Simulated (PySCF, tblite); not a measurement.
# C7H10GaNO: geometry, infrared bands and NMR shifts

What infrared bands and NMR shifts should C7H10GaNO (`CC#[C][GaH2-][N+]#C[C@H](C)C=O`) show?

Computed with tblite 0.8.0 and PySCF 2.14.0, with density-fitted response routines of our own, on a single molecule in the gas phase. Atoms count from 0, in the outputs and in this text.

## 1. The molecule as given

20 atoms, charge 0, multiplicity 1; geometry from: force field or distance geometry start.

Bonds of the start (Å): C0–C1 1.48, C1–C2 1.20, C2–Ga3 1.96, Ga3–N4 1.86, N4–C5 1.17, C5–C6 1.46, C6–C7 1.49, C6–C8 1.48, C8–O9 1.21, C0–H10 1.09, C0–H11 1.11, C0–H12 1.09, Ga3–H13 1.61, Ga3–H14 1.60, C6–H15 1.14, C7–H16 1.10, C7–H17 1.11, C7–H18 1.13, C8–H19 1.09.

## 2. Relaxing the molecule with GFN2-xTB

What the job is given:

```
{"job": {"kind": "relax", "xc": "GFN2-xTB", "basis": "xTB"}, "charge": 0, "multiplicity": 1}
C      4.823200     0.727300     0.244500
C      3.634600    -0.160600     0.236000
C      2.675900    -0.883800     0.246300
Ga     1.070400    -2.010500     0.210700
N     -0.462900    -0.959500     0.230900
C     -1.435800    -0.311800     0.218600
C     -2.658400     0.484000     0.204300
C     -3.643300    -0.130200    -0.736200
C     -2.308700     1.875800    -0.149100
O     -2.525900     2.840400     0.557000
H      5.080200     0.960000    -0.789700
H      4.592800     1.684400     0.762500
H      5.645200     0.181200     0.700800
H      1.144600    -2.922700    -1.109400
H      1.047700    -2.945400     1.508800
H     -3.105700     0.486400     1.249800
H     -3.105400    -0.625100    -1.560100
H     -4.353100     0.589600    -1.198900
H     -4.286200    -0.900500    -0.223800
H     -1.834400     2.031800    -1.113500
```

On the command line:

```console
$ OMP_NUM_THREADS=1 python probes_run.py task.json out
```

One launch serves the whole session: the jobs run in the order shown.

Log:

```text
step      E/eV     max force
  0    -765.08243    2.853
  1    -765.18239    6.019
  2    -765.42534    2.694
  3    -765.44433    3.298
  4    -765.54316    1.205
  5    -765.56169    2.231
  6    -765.60368    0.415
  7    -765.62093    0.325
  8    -765.63451    0.385
  9    -765.64473    0.284
 10    -765.65356    0.275
 11    -765.65960    0.201
 12    -765.66363    0.152
 13    -765.66715    0.164
 14    -765.67236    0.194
 15    -765.67793    0.183
 16    -765.68230    0.171
 17    -765.68521    0.128
 18    -765.68778    0.139
 19    -765.69039    0.153
 20    -765.69242    0.091
 21    -765.69363    0.083
 22    -765.69450    0.066
 23    -765.69537    0.095
 24    -765.69628    0.087
 25    -765.69733    0.094
 26    -765.69868    0.101
 27    -765.70052    0.113
 28    -765.70270    0.121
 29    -765.70456    0.078
 30    -765.70578    0.073
 31    -765.70686    0.069
 32    -765.70825    0.108
 33    -765.70999    0.122
 34    -765.71197    0.114
 35    -765.71413    0.112
 36    -765.71654    0.110
 37    -765.71924    0.120
 38    -765.72192    0.112
 39    -765.72390    0.111
 40    -765.72492    0.096
 41    -765.72555    0.170
 42    -765.72707    0.075
 43    -765.72854    0.068
 44    -765.72953    0.066
 45    -765.73019    0.064
 46    -765.73083    0.050
 47    -765.73146    0.045
 48    -765.73197    0.036
 49    -765.73232    0.038
 50    -765.73262    0.036
 51    -765.73291    0.037
 52    -765.73320    0.047
 53    -765.73351    0.055
 54    -765.73381    0.057
 55    -765.73411    0.051
 56    -765.73441    0.039
 57    -765.73467    0.033
 58    -765.73490    0.041
 59    -765.73510    0.035
 60    -765.73528    0.035
 61    -765.73547    0.038
 62    -765.73566    0.035
 63    -765.73585    0.044
 64    -765.73602    0.035
 65    -765.73617    0.029
 66    -765.73629    0.026
 67    -765.73639    0.024
 68    -765.73649    0.026
 69    -765.73656    0.017
 70    -765.73661    0.015
 71    -765.73664    0.010
 72    -765.73666    0.013
 73    -765.73670    0.018
 74    -765.73676    0.022
 75    -765.73684    0.023
 76    -765.73692    0.022
 77    -765.73701    0.025
 78    -765.73712    0.031
 79    -765.73724    0.035
 80    -765.73736    0.023
 81    -765.73747    0.025
 82    -765.73758    0.025
 83    -765.73774    0.043
 84    -765.73798    0.049
 85    -765.73826    0.051
 86    -765.73855    0.044
 87    -765.73881    0.037
 88    -765.73908    0.053
 89    -765.73939    0.056
 90    -765.73973    0.072
 91    -765.74002    0.061
 92    -765.74022    0.029
 93    -765.74032    0.043
 94    -765.74039    0.023
 95    -765.74046    0.024
 96    -765.74057    0.035
 97    -765.74068    0.049
 98    -765.74080    0.024
 99    -765.74090    0.025
100    -765.74098    0.025
101    -765.74107    0.029
102    -765.74118    0.035
103    -765.74129    0.034
104    -765.74139    0.044
105    -765.74153    0.057
106    -765.74176    0.079
107    -765.74196    0.123
108    -765.74215    0.052
109    -765.74226    0.041
110    -765.74237    0.029
111    -765.74242    0.033
112    -765.74249    0.018
113    -765.74255    0.018
114    -765.74261    0.045
115    -765.74269    0.034
116    -765.74284    0.028
117    -765.74299    0.024
118    -765.74313    0.030
119    -765.74329    0.036
120    -765.74342    0.026
121    -765.74352    0.020
122    -765.74361    0.032
123    -765.74375    0.045
124    -765.74392    0.043
125    -765.74409    0.037
126    -765.74425    0.028
127    -765.74442    0.031
128    -765.74461    0.058
129    -765.74477    0.039
130    -765.74489    0.028
131    -765.74497    0.026
132    -765.74506    0.034
133    -765.74516    0.036
134    -765.74526    0.024
135    -765.74531    0.012
136    -765.74534    0.015
137    -765.74539    0.017
138    -765.74544    0.018
139    -765.74550    0.022
140    -765.74558    0.028
141    -765.74564    0.027
142    -765.74569    0.013
143    -765.74573    0.015
144    -765.74577    0.023
145    -765.74580    0.025
146    -765.74582    0.023
147    -765.74584    0.009
```

Along the way: (not every step is listed)

```tsv
step	energy from step 0 (eV)	largest force (eV/Å)
0	0.0000	2.8531
1	-0.1000	6.0194
2	-0.3429	2.6938
3	-0.3619	3.2982
4	-0.4607	1.2055
5	-0.4793	2.2314
6	-0.5213	0.4153
7	-0.5385	0.3252
8	-0.5521	0.3854
21	-0.6112	0.0834
34	-0.6295	0.1143
47	-0.6490	0.0446
60	-0.6528	0.0354
73	-0.6543	0.0181
86	-0.6561	0.0436
99	-0.6585	0.0249
112	-0.6601	0.0183
125	-0.6617	0.0367
138	-0.6630	0.0180
142	-0.6633	0.0132
143	-0.6633	0.0151
144	-0.6633	0.0234
145	-0.6634	0.0252
146	-0.6634	0.0228
147	-0.6634	0.0087
```

Close pairs (by a distance rule), those that changed most:

```tsv
bond	before (Å)	after (Å)	change (Å)
Ga3–N4	1.859	2.031	+0.172
Ga3–H14	1.600	1.533	-0.067
C6–C8	1.478	1.534	+0.056
Ga3–H13	1.606	1.551	-0.055
C6–C7	1.494	1.540	+0.046
C6–H15	1.137	1.096	-0.041
C7–H18	1.127	1.087	-0.039
C0–C1	1.484	1.450	-0.034
```

The end geometry stands in the next job.

## 3. Vibrational analysis with GFN2-xTB

What the job is given:

```
{"job": {"kind": "ir", "xc": "GFN2-xTB", "basis": "xTB"}, "charge": 0, "multiplicity": 1}
C      4.571719     0.792752     0.202559
C      3.428406    -0.098713     0.187837
C      2.460332    -0.829608     0.179610
Ga     1.062747    -2.170371     0.172849
N     -0.506219    -1.035986     0.785212
C     -1.408405    -0.349170     0.605070
C     -2.527291     0.492759     0.319817
C     -3.414900    -0.181103    -0.742834
C     -2.029583     1.831289    -0.240205
O     -2.374362     2.888035     0.183170
H      4.877193     1.031280    -0.816592
H      4.320606     1.718261     0.721483
H      5.405613     0.315713     0.718195
H      0.408806    -2.510264    -1.191948
H      1.059589    -3.249524     1.261715
H     -3.098236     0.679810     1.236607
H     -2.843568    -0.374567    -1.648125
H     -4.252654     0.469098    -0.981698
H     -3.796851    -1.125649    -0.363267
H     -1.348091     1.716638    -1.099960
```

Log:

```text
mode    cm-1     km/mol
  1      -9.2      1.29
  2       7.5      3.13
  3      17.0      0.04
  4      35.3      5.60
  5      43.9      6.91
  6      65.0      1.25
  7     105.3      1.58
  8     139.7      4.56
  9     179.1      1.58
 10     183.9      2.04
 11     197.7     15.11
 12     217.5     22.39
 13     300.4      6.16
 14     308.9      2.06
 15     314.6      1.13
 16     386.5     41.80
 17     417.2    162.05
 18     450.1      8.53
 19     469.7     38.63
 20     499.5     10.12
 21     555.0     19.83
 22     586.5    401.51
 23     724.7    396.68
 24     875.1     40.53
 25     911.6      6.50
 26     938.8     69.92
 27    1015.0      3.85
 28    1016.1      4.29
 29    1041.1      0.54
 30    1050.8     10.89
 31    1067.3      9.04
 32    1095.9     12.49
 33    1199.0      8.71
 34    1249.5     14.81
 35    1348.7     24.69
 36    1383.1      0.74
 37    1398.4      5.79
 38    1454.6      5.08
 39    1455.2      6.47
 40    1473.0     11.49
 41    1476.5     12.58
 42    1688.2    249.55
 43    1802.3    413.09
 44    1812.3    387.53
 45    2250.1    218.60
 46    2344.3    187.42
 47    2819.7     55.67
 48    2937.1      0.73
 49    2995.7     23.72
 50    2997.1     22.39
 51    3004.5     32.16
 52    3047.4      8.02
 53    3051.5      5.45
 54    3054.2      6.46
```

Which atoms move in the most intense modes:

```tsv
cm⁻¹	km/mol	atoms
417	162.1	H14 47 %, H13 33 %
586	401.5	H13 59 %, H14 34 %
725	396.7	H13 51 %, H14 47 %
1688	249.6	H13 93 %
1802	413.1	H14 93 %
1812	387.5	C8 57 %, O9 41 %
2250	218.6	C1 55 %, C2 43 %
2344	187.4	C5 60 %, N4 39 %
```

## 4. NMR shieldings: PBE0/pcSseg-1

Settings changed since step 3:

```diff
@@ -1,2 +1,2 @@
-{"job": {"kind": "ir", "xc": "GFN2-xTB", "basis": "xTB"}, "charge": 0, "multiplicity": 1}
+{"job": {"kind": "nmr", "xc": "PBE0", "basis": "pcSseg-1"}, "charge": 0, "multiplicity": 1}
 C      4.571719     0.792752     0.202559
```

Method: GIAO PBE0/pcSseg-1 NMR shielding, non-relativistic, gas phase.

Log:

```text
coarse grid: 78696 points
cycle   1  E = -2326.2753852330  dE =  8.117e-01  |g| = 1.300e+00  |ddm| = 4.360e+00
cycle   2  E = -2325.6247196879  dE =  6.507e-01  |g| = 2.246e+00  |ddm| = 2.704e+00
cycle   3  E = -2326.4746683722  dE = -8.499e-01  |g| = 4.973e-01  |ddm| = 2.073e+00
cycle   4  E = -2326.5166237844  dE = -4.196e-02  |g| = 1.290e-01  |ddm| = 3.718e-01
cycle   5  E = -2326.5180745514  dE = -1.451e-03  |g| = 8.264e-02  |ddm| = 1.213e-01
cycle   6  E = -2326.5194500619  dE = -1.376e-03  |g| = 1.098e-02  |ddm| = 5.212e-02
cycle   7  E = -2326.5194667637  dE = -1.670e-05  |g| = 4.546e-03  |ddm| = 1.024e-02
cycle   8  E = -2326.5194706463  dE = -3.883e-06  |g| = 2.169e-03  |ddm| = 4.195e-03
final grid: 167672 points
cycle   9  E = -2326.5194891448  dE =  4.230e-06  |g| = 4.741e-03  |ddm| = 5.606e-03
cycle  10  E = -2326.5194670335  dE =  2.211e-05  |g| = 1.064e-02  |ddm| = 1.019e-02
cycle  11  E = -2326.5194944933  dE = -2.746e-05  |g| = 5.170e-04  |ddm| = 7.118e-03
cycle  12  E = -2326.5194945475  dE = -5.421e-08  |g| = 5.504e-05  |ddm| = 3.183e-04
cycle  13  E = -2326.5194945480  dE = -5.457e-10  |g| = 2.042e-05  |ddm| = 5.053e-05
converged SCF energy = -2326.5194945480

GIAO shielding tensors (ppm)
atom      isotropic    diamagn.    paramagn.     s11        s22        s33       span
  0 C      180.433     251.568     -71.135    172.266    172.401    196.631     24.365
  1 C       75.005     275.528    -200.523    -22.537    -21.212    268.765    291.301
  2 C       92.624     262.653    -170.028      2.584      5.027    270.262    267.678
  3 Ga    1535.535    2638.823   -1103.288   1491.537   1528.525   1586.543     95.006
  4 N        7.310     340.515    -333.204   -148.492   -125.700    296.122    444.613
  5 C       56.520     272.532    -216.012    -57.694    -44.607    271.861    329.555
  6 C      147.682     255.278    -107.596    132.976    143.120    166.949     33.973
  7 C      171.649     245.851     -74.202    159.361    169.110    186.475     27.114
  8 C       -7.138     253.394    -260.532   -104.334     -3.612     86.532    190.866
  9 O     -374.715     394.097    -768.811   -994.432   -466.867    337.155   1331.587
 10 H       29.729      28.811       0.919     24.644     28.115     36.429     11.785
 11 H       29.755      32.555      -2.800     24.637     28.439     36.189     11.552
 12 H       29.677      24.284       5.393     24.521     27.995     36.515     11.994
 13 H       27.224      30.052      -2.828     20.652     23.935     37.084     16.432
 14 H       27.768      29.141      -1.373     21.244     23.197     38.864     17.620
 15 H       28.509      30.955      -2.445     25.054     27.412     33.062      8.007
 16 H       29.794      29.307       0.488     25.575     29.179     34.630      9.056
 17 H       30.413      26.354       4.059     25.721     27.614     37.904     12.183
 18 H       29.862      27.332       2.529     26.037     27.723     35.825      9.788
 19 H       22.103      32.207     -10.105     19.803     21.961     24.543      4.740
```

Wall time 2.6 min (1 thread of Arm Neoverse N1, shared host); peak memory 1.2 GiB.

The references, computed at this level on geometries of the same kind, shield at (ppm): ¹H TMS 31.72, ¹³C TMS 186.9, ¹⁵N NH3 267.7, ¹⁷O H2O 336.1. Their shielding less the atom's gives the shift. The references are single molecules in the gas phase, so shifts against H2O, NH3, PH3, H3PO4 or CFCl3 are not on the usual liquid scales and can be off by tens of ppm. Atoms listed in one row are averaged.

```tsv
atoms	environment	σ (ppm)	δ (ppm)
C8	aldehyde carbonyl carbon	-7.1	194.1
C5	nitrilium-type carbon	56.5	130.4
C1	alkyne carbon	75.0	111.9
C2	alkyne carbon	92.6	94.3
C6	sp3 CH α to a carbonyl	147.7	39.2
C7	methyl carbon	171.6	15.3
C0	propargylic methyl carbon	180.4	6.5
H19	hydrogen on an aldehyde carbonyl carbon	22.10	9.61
H13	hydrogen on a Ga bonded to C, N	27.22	4.49
H14	hydrogen on a Ga bonded to C, N	27.77	3.95
H15	hydrogen on an sp3 CH α to a carbonyl	28.51	3.21
H10, H11, H12	hydrogen on a propargylic methyl carbon	29.72	2.00
H16, H17, H18	hydrogen on a methyl carbon	30.02	1.69
Ga3	Ga bonded to C, N, 2 H	1536	–
N4	donor nitrogen of a Lewis adduct	7.3	260.4
O9	aldehyde oxygen	-374.7	710.8
```

Charges from the same density, by scheme (e):

```tsv
atoms	Mulliken	IAO	Hirshfeld	ESP fit
C0	-0.15	-0.43	-0.10	-0.54
C1	-0.21	-0.04	-0.07	0.24
C2	-0.46	-0.36	-0.25	-0.63
Ga3	0.62	0.42	0.28	0.75
N4	-0.46	-0.13	-0.08	-0.25
C5	0.39	0.24	0.17	0.18
C6	-0.37	-0.20	0.00	0.24
C7	-0.22	-0.41	-0.09	-0.51
C8	0.32	0.28	0.16	0.38
O9	-0.30	-0.34	-0.19	-0.41
```

Mayer bond orders: C0–C1 1.15, C1–C2 2.67, C2–Ga3 0.80, Ga3–N4 0.27, N4–C5 2.74, C5–C6 0.99, C6–C7 1.00, C6–C8 0.90, C8–O9 2.06.

The fields below are evaluated on a grid from the run's orbitals.

Frontier orbitals at PBE0/pcSseg-1, with the share of their density that lies nearest to each atom:

```tsv
orbital	energy (eV)	lies on
HOMO	-6.61	C1, C2 about 35 % each; H13, H14 about 10 % each
LUMO	-2.19	C8 35 %; O9 28 %; C5 8 %
```

ELF in a plane through or near 7 of the atoms.

Ten even steps from ' ' (0.00) to '@' (1.00):
```
                                                        
                                                        
                                                        
                                --**++..                
                                **%%%%==                
          ::**==                --%%##++..              
          **@@@@..            --++..##==                
        ..**@@##              ==++..**..                
      **%%==--**==++==::        ::%%##::::%%%%          
    ..@@@@@@**%%--##**==    ::--====##%%**@@%%          
      **@@--======**++##  ..**##**++**++**==..          
            --##%%::==##..--**##**....%%@@@@..          
            ::++**##%%..--..**++==  ..@@@@@@--          
              ::--==::**==........    ##@@%%            
                    ::..::..                            
                    ==**++--                            
                    ==##++::                            
                    ..--::                              
                                                        
                                                        
```
The map spans 16.1 Å across and 11.8 Å up, centred on the molecule. Atoms in the plane (x, y in Å): C0 (-4.6, 0.9), C1 (-3.4, 0.0), C2 (-2.5, -0.8), Ga3 (-1.1, -2.2), C8 (2.1, 1.8), H12 (-5.4, 0.4), H18 (3.8, -1.2).

On the surface of density 0.002 e/bohr³ the electrostatic potential runs from -1.49 V near C2 to 1.95 V near H19.

## 5. Outcome

```
                                                              quantity                                           value
                             strongest single infrared mode (GFN2-xTB)                           1802 cm⁻¹, 413 km/mol
                                          zero-point energy (GFN2-xTB)                                   87.9 kcal/mol
                                ¹³C shifts against TMS (PBE0/pcSseg-1)  194.1, 130.4, 111.9, 94.3, 39.2, 15.3, 6.5 ppm
¹H shifts against TMS (PBE0/pcSseg-1, means over atoms taken as alike)          9.61, 4.49, 3.95, 3.21, 2.00, 1.69 ppm
                                ¹⁵N shifts against NH3 (PBE0/pcSseg-1)                                       260.4 ppm
                                ¹⁷O shifts against H2O (PBE0/pcSseg-1)                                       710.8 ppm
                                      shieldings of Ga (PBE0/pcSseg-1)                                  Ga3 1535.5 ppm
                                 surface potential, least and greatest                              -1.49 V and 1.95 V
```

**Reading.** The optimisation took 147 steps and gained 0.663 eV; among the close pairs (by a distance rule), Ga3–N4 changed most, from 1.859 to 2.031 Å. The lowest mode is slightly imaginary (9i cm⁻¹), a soft motion within the noise of the Hessian, so the minimum is not strictly shown. The strongest single mode, at 1802 cm⁻¹, moves mainly H14. Unscaled tight-binding wavenumbers are off by several per cent, some by more. Its intensities can rank the bands wrongly. C8 (aldehyde carbonyl carbon) lies farthest downfield among carbon, at 194.1 ppm; low-lying n→π* states of the double bond to the heteroatom give a large paramagnetic term (-261 ppm). The most deshielded hydrogen is H19 (hydrogen on an aldehyde carbonyl carbon), at 9.61 ppm: deshielded by the polar, anisotropic C=O bond. At PBE0/pcSseg-1: Shielding is most anisotropic at O9 (span 1332 ppm, paramagnetic term -769 ppm). At PBE0/pcSseg-1, counted by nearest atom on the grid, the HOMO lies on C1, C2 about 35 % each; H13, H14 about 10 % each, the LUMO on C8 35 %; O9 28 %. Spin-orbit coupling is left out, which matters for shieldings and couplings at and beside the heavy atoms.
